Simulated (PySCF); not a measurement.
# C₃H₈FNSi: core binding energies at several levels of theory, part 2 of 4

PySCF 2.14.0. Atoms count from 0.

### Step 5. Core holes by ΔSCF: PBE0, X2C

Job settings and geometry (Å):

```
{"job": {"kind": "xps", "xc": "PBE0"}, "charge": 0, "multiplicity": 1}
F     -1.438529     0.396017     1.349850
C     -1.241354     0.259529    -0.014472
C     -0.650766    -1.120891    -0.282573
N      0.766570    -1.047667     0.001306
Si     1.404489     0.561711     0.082808
C     -0.243790     1.327235    -0.447026
H     -2.227146     0.369367    -0.498334
H     -1.173978    -1.844308     0.366681
H     -0.868739    -1.407488    -1.332126
H      1.262349    -1.920938     0.108548
H      2.525346     0.834437    -0.873216
H      1.884030     0.987312     1.436085
H     -0.259727     1.442432    -1.542993
H     -0.501631     2.296003     0.003436
```

Level: delta-SCF UKS PBE0, pcX-2 on the ionised atom, pcseg-1 elsewhere, spin-free X2C.

Standard output:

```text
ground state, core basis on atom 0 (F), 159 functions
  cycle   1  E = -563.45885522  |g| = 5.81e-01
  cycle   2  E = -563.40575180  |g| = 8.31e-01
  cycle   3  E = -563.52046979  |g| = 5.89e-02
  cycle   4  E = -563.52092509  |g| = 3.10e-02
  cycle   5  E = -563.52114779  |g| = 5.10e-03
  cycle   6  E = -563.52115308  |g| = 1.81e-03
  cycle   7  E = -563.52115393  |g| = 3.41e-04
  E(ground) = -563.52114757 Eh
hole in F 1s of atom 0
  cycle   1  E = -537.21692224  |g| = 2.60e+00
  cycle   2  E = -537.13212784  |g| = 2.11e+00
  cycle   3  E = -538.05905000  |g| = 4.00e-01
  cycle   4  E = -538.09707308  |g| = 2.37e-01
  cycle   5  E = -538.12233777  |g| = 3.72e-02
  cycle   6  E = -538.12280528  |g| = 1.76e-02
  cycle   7  E = -538.12294092  |g| = 1.81e-03
  cycle   8  E = -538.12294343  |g| = 6.22e-04
  cycle   9  E = -538.12294342  |g| = 1.52e-04
  E(ion) = -538.12279234 Eh   <S^2> = 0.7555   hole on atom = 1.000   binding energy = 691.124 eV
ground state, core basis on atom 1 (C), 159 functions
  cycle   1  E = -563.47499652  |g| = 9.08e-02
  cycle   2  E = -563.47400518  |g| = 1.05e-01
  cycle   3  E = -563.47575996  |g| = 1.61e-02
  cycle   4  E = -563.47580358  |g| = 2.14e-03
  cycle   5  E = -563.47580419  |g| = 3.00e-04
  E(ground) = -563.47576447 Eh
hole in C 1s of atom 1
  cycle   1  E = -552.17274014  |g| = 1.52e+00
  cycle   2  E = -549.51564592  |g| = 2.54e+00
  cycle   3  E = -552.44347550  |g| = 8.18e-01
  cycle   4  E = -552.67236726  |g| = 3.72e-01
  cycle   5  E = -552.72237505  |g| = 9.88e-02
  cycle   6  E = -552.72541980  |g| = 3.58e-02
  cycle   7  E = -552.72592664  |g| = 6.82e-03
  cycle   8  E = -552.72595131  |g| = 1.92e-03
  cycle   9  E = -552.72595532  |g| = 9.94e-04
  cycle  10  E = -552.72595614  |g| = 4.77e-04
  E(ion) = -552.72598765 Eh   <S^2> = 0.7654   hole on atom = 1.000   binding energy = 292.516 eV
ground state, core basis on atom 2 (C), 159 functions
  cycle   1  E = -563.47180338  |g| = 6.07e-02
  cycle   2  E = -563.47178264  |g| = 2.38e-02
  cycle   3  E = -563.47182641  |g| = 1.93e-02
  cycle   4  E = -563.47190444  |g| = 2.45e-03
  cycle   5  E = -563.47190623  |g| = 3.00e-04
  E(ground) = -563.47195879 Eh
hole in C 1s of atom 2
  cycle   1  E = -552.21770474  |g| = 1.52e+00
  cycle   2  E = -551.72172733  |g| = 1.72e+00
  cycle   3  E = -552.73742992  |g| = 2.92e-01
  cycle   4  E = -552.76527554  |g| = 1.31e-01
  cycle   5  E = -552.77066191  |g| = 3.21e-02
  cycle   6  E = -552.77103686  |g| = 5.66e-03
  cycle   7  E = -552.77105429  |g| = 2.71e-03
  cycle   8  E = -552.77105990  |g| = 1.01e-03
  cycle   9  E = -552.77106142  |g| = 4.37e-04
  E(ion) = -552.77109688 Eh   <S^2> = 0.7637   hole on atom = 1.000   binding energy = 291.185 eV
ground state, core basis on atom 3 (N), 159 functions
  cycle   1  E = -563.48378204  |g| = 7.40e-02
  cycle   2  E = -563.48372901  |g| = 2.74e-02
  cycle   3  E = -563.48373174  |g| = 2.76e-02
  cycle   4  E = -563.48388143  |g| = 2.40e-03
  cycle   5  E = -563.48388348  |g| = 2.21e-04
  E(ground) = -563.48394949 Eh
hole in N 1s of atom 3
  cycle   1  E = -547.94119847  |g| = 1.88e+00
  cycle   2  E = -547.50952594  |g| = 1.94e+00
  cycle   3  E = -548.61451848  |g| = 2.90e-01
  cycle   4  E = -548.64287583  |g| = 5.60e-02
  cycle   5  E = -548.64410402  |g| = 1.98e-02
  cycle   6  E = -548.64429344  |g| = 3.61e-03
  cycle   7  E = -548.64430099  |g| = 1.35e-03
  cycle   8  E = -548.64430235  |g| = 6.50e-04
  cycle   9  E = -548.64430239  |g| = 3.34e-04
  E(ion) = -548.64441071 Eh   <S^2> = 0.7605   hole on atom = 1.000   binding energy = 403.804 eV
ground state, core basis on atom 4 (Si), 170 functions
  cycle   1  E = -563.54056691  |g| = 2.10e-01
  cycle   2  E = -563.54057776  |g| = 3.95e-02
  cycle   3  E = -563.54049584  |g| = 4.00e-02
  cycle   4  E = -563.54080647  |g| = 7.32e-03
  cycle   5  E = -563.54081892  |g| = 5.67e-04
  cycle   6  E = -563.54081758  |g| = 6.85e-05
  E(ground) = -563.54102539 Eh
hole in Si 1s of atom 4
  cycle   1  E = -494.68725624  |g| = 4.39e+00
  cycle   2  E = -495.10320670  |g| = 1.90e+00
  cycle   3  E = -495.60370527  |g| = 5.52e-01
  cycle   4  E = -495.73832379  |g| = 2.15e-01
  cycle   5  E = -495.75827231  |g| = 8.26e-02
  cycle   6  E = -495.76138156  |g| = 8.81e-03
  cycle   7  E = -495.76140785  |g| = 3.91e-03
  cycle   8  E = -495.76141532  |g| = 6.31e-04
  cycle   9  E = -495.76141522  |g| = 1.88e-04
  E(ion) = -495.76164423 Eh   <S^2> = 0.7518   hole on atom = 1.000   binding energy = 1844.371 eV
hole in Si 2p of atom 4
  cycle   1  E = -559.29859114  |g| = 1.23e+00
  cycle   2  E = -559.32968473  |g| = 9.38e-01
  cycle   3  E = -559.60640417  |g| = 1.79e-01
  cycle   4  E = -559.62148951  |g| = 7.62e-02
  cycle   5  E = -559.62369108  |g| = 3.18e-02
  cycle   6  E = -559.62416068  |g| = 3.42e-03
  cycle   7  E = -559.62416604  |g| = 1.21e-03
  cycle   8  E = -559.62416720  |g| = 3.31e-04
  E(ion) = -559.62442268 Eh   <S^2> = 0.7528   hole on atom = 1.002   binding energy = 106.576 eV
  2p3/2 = 106.341 eV   2p1/2 = 106.958 eV
ground state, core basis on atom 5 (C), 159 functions
  cycle   1  E = -563.47150643  |g| = 5.95e-02
  cycle   2  E = -563.47150589  |g| = 1.90e-02
  cycle   3  E = -563.47151871  |g| = 1.84e-02
  cycle   4  E = -563.47159370  |g| = 2.38e-03
  cycle   5  E = -563.47159491  |g| = 3.53e-04
  E(ground) = -563.47166715 Eh
hole in C 1s of atom 5
  cycle   1  E = -552.25505844  |g| = 1.52e+00
  cycle   2  E = -551.82603368  |g| = 1.66e+00
  cycle   3  E = -552.78935818  |g| = 2.76e-01
  cycle   4  E = -552.81427523  |g| = 1.32e-01
  cycle   5  E = -552.81981722  |g| = 2.76e-02
  cycle   6  E = -552.82010234  |g| = 4.71e-03
  cycle   7  E = -552.82011610  |g| = 2.12e-03
  cycle   8  E = -552.82011927  |g| = 8.47e-04
  cycle   9  E = -552.82012001  |g| = 4.05e-04
  E(ion) = -552.82027126 Eh   <S^2> = 0.7630   hole on atom = 1.000   binding energy = 289.839 eV
```

Run time: 69 s. Hardware: 1 thread of Arm Neoverse V1, shared host; peak memory 0.85 GiB.

The holes in one table. −ε is the ground-state orbital energy:

```
       hole  stands for                                        environment  ΔSCF (eV; 2p as the shell's mean)  −ε (eV)   ⟨S²⟩
  F1s on F0          F0                          fluorine on an sp3 carbon                             691.12    674.0  0.755
  C1s on C1          C1                                 sp3 CH bonded to F                             292.52    280.6  0.765
  C1s on C2          C2                                sp3 CH2 bonded to N                             291.19    279.3  0.764
  N1s on N3          N3  nitrogen bonded to C, Si, H, in a 5-membered ring                             403.80    391.1  0.761
Si1s on Si4         Si4  silicon bonded to C, N, 2 H, in a 5-membered ring                            1844.37   1806.6  0.752
Si2p on Si4         Si4  silicon bonded to C, N, 2 H, in a 5-membered ring                             106.55     99.4  0.753
  C1s on C5          C5                               sp3 CH2 bonded to Si                             289.84    278.2  0.763
```

With the spin-orbit splitting: Si4 2p3/2 106.34, 2p1/2 106.96 eV. The table gives each 2p level as the mean over the whole 2p shell (two parts 2p3/2, one part 2p1/2), which differs a little from the single hole in the log.

### Step 6. Core holes by ΔSCF: PBE, X2C

Same as in step 5 but for these lines:

```diff
@@ -1,2 +1,2 @@
-{"job": {"kind": "xps", "xc": "PBE0"}, "charge": 0, "multiplicity": 1}
+{"job": {"kind": "xps", "xc": "PBE"}, "charge": 0, "multiplicity": 1}
 F     -1.438529     0.396017     1.349850
```

Level: delta-SCF UKS PBE, pcX-2 on the ionised atom, pcseg-1 elsewhere, spin-free X2C.

Standard output:

```text
ground state, core basis on atom 0 (F), 159 functions
  cycle   1  E = -563.37994052  |g| = 6.80e-01
  cycle   2  E = -563.15939984  |g| = 1.27e+00
  cycle   3  E = -563.47066595  |g| = 1.17e-01
  cycle   4  E = -563.47302104  |g| = 5.75e-02
  cycle   5  E = -563.47381221  |g| = 8.27e-03
  cycle   6  E = -563.47382740  |g| = 2.82e-03
  cycle   7  E = -563.47383059  |g| = 7.09e-04
  cycle   8  E = -563.47382909  |g| = 3.02e-04
  E(ground) = -563.47380696 Eh
hole in F 1s of atom 0
  cycle   1  E = -537.17459092  |g| = 2.62e+00
  cycle   2  E = -535.36250343  |g| = 2.81e+00
  cycle   3  E = -537.20986639  |g| = 1.32e+00
  cycle   4  E = -538.02519180  |g| = 4.14e-01
  cycle   5  E = -538.06312982  |g| = 2.18e-01
  cycle   6  E = -538.08148792  |g| = 7.79e-02
  cycle   7  E = -538.08413012  |g| = 6.48e-03
  cycle   8  E = -538.08414746  |g| = 3.19e-03
  cycle   9  E = -538.08415340  |g| = 9.34e-04
  cycle  10  E = -538.08415342  |g| = 1.77e-04
  E(ion) = -538.08394317 Eh   <S^2> = 0.7544   hole on atom = 1.000   binding energy = 690.893 eV
ground state, core basis on atom 1 (C), 159 functions
  cycle   1  E = -563.42736473  |g| = 9.92e-02
  cycle   2  E = -563.42497187  |g| = 1.37e-01
  cycle   3  E = -563.42797554  |g| = 3.20e-02
  cycle   4  E = -563.42814610  |g| = 5.66e-03
  cycle   5  E = -563.42815072  |g| = 6.90e-04
  cycle   6  E = -563.42815087  |g| = 2.34e-04
  E(ground) = -563.42811768 Eh
hole in C 1s of atom 1
  cycle   1  E = -552.14077466  |g| = 1.53e+00
  cycle   2  E = -548.65232710  |g| = 2.92e+00
  cycle   3  E = -552.30109179  |g| = 9.70e-01
  cycle   4  E = -552.58684837  |g| = 5.44e-01
  cycle   5  E = -552.68900934  |g| = 1.36e-01
  cycle   6  E = -552.69370962  |g| = 7.11e-02
  cycle   7  E = -552.69576869  |g| = 1.08e-02
  cycle   8  E = -552.69581933  |g| = 3.20e-03
  cycle   9  E = -552.69582490  |g| = 1.07e-03
  cycle  10  E = -552.69582584  |g| = 3.57e-04
  E(ion) = -552.69589130 Eh   <S^2> = 0.7622   hole on atom = 1.000   binding energy = 292.039 eV
ground state, core basis on atom 2 (C), 159 functions
  cycle   1  E = -563.42459077  |g| = 7.55e-02
  cycle   2  E = -563.42437973  |g| = 4.10e-02
  cycle   3  E = -563.42439988  |g| = 4.05e-02
  cycle   4  E = -563.42472024  |g| = 6.16e-03
  cycle   5  E = -563.42472838  |g| = 8.13e-04
  cycle   6  E = -563.42472803  |g| = 9.08e-05
  E(ground) = -563.42479225 Eh
hole in C 1s of atom 2
  cycle   1  E = -552.18428313  |g| = 1.53e+00
  cycle   2  E = -550.82375510  |g| = 2.28e+00
  cycle   3  E = -552.66852368  |g| = 4.15e-01
  cycle   4  E = -552.70426171  |g| = 3.20e-01
  cycle   5  E = -552.73736551  |g| = 7.45e-02
  cycle   6  E = -552.73932979  |g| = 1.81e-02
  cycle   7  E = -552.73948100  |g| = 4.89e-03
  cycle   8  E = -552.73949272  |g| = 1.33e-03
  cycle   9  E = -552.73949222  |g| = 8.34e-04
  cycle  10  E = -552.73949365  |g| = 1.75e-04
  E(ion) = -552.73953983 Eh   <S^2> = 0.7611   hole on atom = 1.000   binding energy = 290.761 eV
ground state, core basis on atom 3 (N), 159 functions
  cycle   1  E = -563.43661251  |g| = 9.19e-02
  cycle   2  E = -563.43633798  |g| = 4.39e-02
  cycle   3  E = -563.43608883  |g| = 5.67e-02
  cycle   4  E = -563.43672633  |g| = 5.20e-03
  cycle   5  E = -563.43673214  |g| = 5.95e-04
  cycle   6  E = -563.43673079  |g| = 2.28e-04
  E(ground) = -563.43677624 Eh
hole in N 1s of atom 3
  cycle   1  E = -547.90437881  |g| = 1.89e+00
  cycle   2  E = -546.77556421  |g| = 2.40e+00
  cycle   3  E = -548.53739296  |g| = 4.24e-01
  cycle   4  E = -548.59392303  |g| = 1.74e-01
  cycle   5  E = -548.60680350  |g| = 6.79e-02
  cycle   6  E = -548.60878152  |g| = 1.12e-02
  cycle   7  E = -548.60882549  |g| = 4.90e-03
  cycle   8  E = -548.60883356  |g| = 1.44e-03
  cycle   9  E = -548.60883366  |g| = 4.08e-04
  E(ion) = -548.60895661 Eh   <S^2> = 0.7585   hole on atom = 1.000   binding energy = 403.486 eV
ground state, core basis on atom 4 (Si), 170 functions
  cycle   1  E = -563.49430158  |g| = 2.69e-01
  cycle   2  E = -563.49420315  |g| = 5.56e-02
  cycle   3  E = -563.49381199  |g| = 6.35e-02
  cycle   4  E = -563.49455155  |g| = 1.89e-02
  cycle   5  E = -563.49462530  |g| = 2.21e-03
  cycle   6  E = -563.49462812  |g| = 2.18e-04
  E(ground) = -563.49481907 Eh
hole in Si 1s of atom 4
  cycle   1  E = -494.67476600  |g| = 4.42e+00
  cycle   2  E = -494.32667442  |g| = 2.47e+00
  cycle   3  E = -495.16097003  |g| = 9.89e-01
  cycle   4  E = -495.67681926  |g| = 4.03e-01
  cycle   5  E = -495.73150798  |g| = 2.39e-01
  cycle   6  E = -495.75799273  |g| = 4.06e-02
  cycle   7  E = -495.75847425  |g| = 2.05e-02
  cycle   8  E = -495.75866645  |g| = 3.13e-03
  cycle   9  E = -495.75867077  |g| = 9.26e-04
  cycle  10  E = -495.75867025  |g| = 4.08e-04
  E(ion) = -495.75889011 Eh   <S^2> = 0.7514   hole on atom = 1.000   binding energy = 1843.189 eV
hole in Si 2p of atom 4
  cycle   1  E = -559.26178904  |g| = 1.24e+00
  cycle   2  E = -558.89240013  |g| = 1.34e+00
  cycle   3  E = -559.51916382  |g| = 3.46e-01
  cycle   4  E = -559.57818371  |g| = 1.65e-01
  cycle   5  E = -559.58753276  |g| = 8.23e-02
  cycle   6  E = -559.59068567  |g| = 1.84e-02
  cycle   7  E = -559.59083603  |g| = 3.17e-03
  cycle   8  E = -559.59084005  |g| = 8.59e-04
  cycle   9  E = -559.59083991  |g| = 4.13e-04
  E(ion) = -559.59109796 Eh   <S^2> = 0.7518   hole on atom = 1.002   binding energy = 106.226 eV
  2p3/2 = 105.983 eV   2p1/2 = 106.607 eV
ground state, core basis on atom 5 (C), 159 functions
  cycle   1  E = -563.42420917  |g| = 7.49e-02
  cycle   2  E = -563.42407116  |g| = 3.44e-02
  cycle   3  E = -563.42405675  |g| = 3.72e-02
  cycle   4  E = -563.42436457  |g| = 7.21e-03
  cycle   5  E = -563.42437808  |g| = 1.01e-03
  cycle   6  E = -563.42437748  |g| = 2.89e-04
  E(ground) = -563.42445328 Eh
hole in C 1s of atom 5
  cycle   1  E = -552.21991981  |g| = 1.53e+00
  cycle   2  E = -550.83282502  |g| = 2.25e+00
  cycle   3  E = -552.69249786  |g| = 4.61e-01
  cycle   4  E = -552.71901259  |g| = 4.07e-01
  cycle   5  E = -552.78395056  |g| = 7.83e-02
  cycle   6  E = -552.78655995  |g| = 1.53e-02
  cycle   7  E = -552.78665093  |g| = 5.73e-03
  cycle   8  E = -552.78666304  |g| = 2.21e-03
  cycle   9  E = -552.78666469  |g| = 8.79e-04
  cycle  10  E = -552.78666615  |g| = 2.31e-04
  E(ion) = -552.78685219 Eh   <S^2> = 0.7606   hole on atom = 1.000   binding energy = 289.464 eV
```

Wall time 38 s (1 thread of Arm Neoverse V1, shared host); peak memory 0.62 GiB.

Binding energies by hole, beside the orbital energy of the ground state; the difference holds orbital relaxation and, for a density functional, its self-interaction error:

```
       hole  stands for                                        environment  ΔSCF (eV; 2p as the shell's mean)  −ε (eV)   ⟨S²⟩
  F1s on F0          F0                          fluorine on an sp3 carbon                             690.89    660.0  0.754
  C1s on C1          C1                                 sp3 CH bonded to F                             292.04    271.3  0.762
  C1s on C2          C2                                sp3 CH2 bonded to N                             290.76    270.0  0.761
  N1s on N3          N3  nitrogen bonded to C, Si, H, in a 5-membered ring                             403.49    380.2  0.758
Si1s on Si4         Si4  silicon bonded to C, N, 2 H, in a 5-membered ring                            1843.19   1783.4  0.751
Si2p on Si4         Si4  silicon bonded to C, N, 2 H, in a 5-membered ring                             106.19     93.9  0.752
  C1s on C5          C5                               sp3 CH2 bonded to Si                             289.46    269.0  0.761
```

With the spin-orbit splitting: Si4 2p3/2 105.98, 2p1/2 106.61 eV. The table gives each 2p level as the mean over the whole 2p shell (two parts 2p3/2, one part 2p1/2), which differs a little from the single hole in the log.

[end of part 2 of 4]
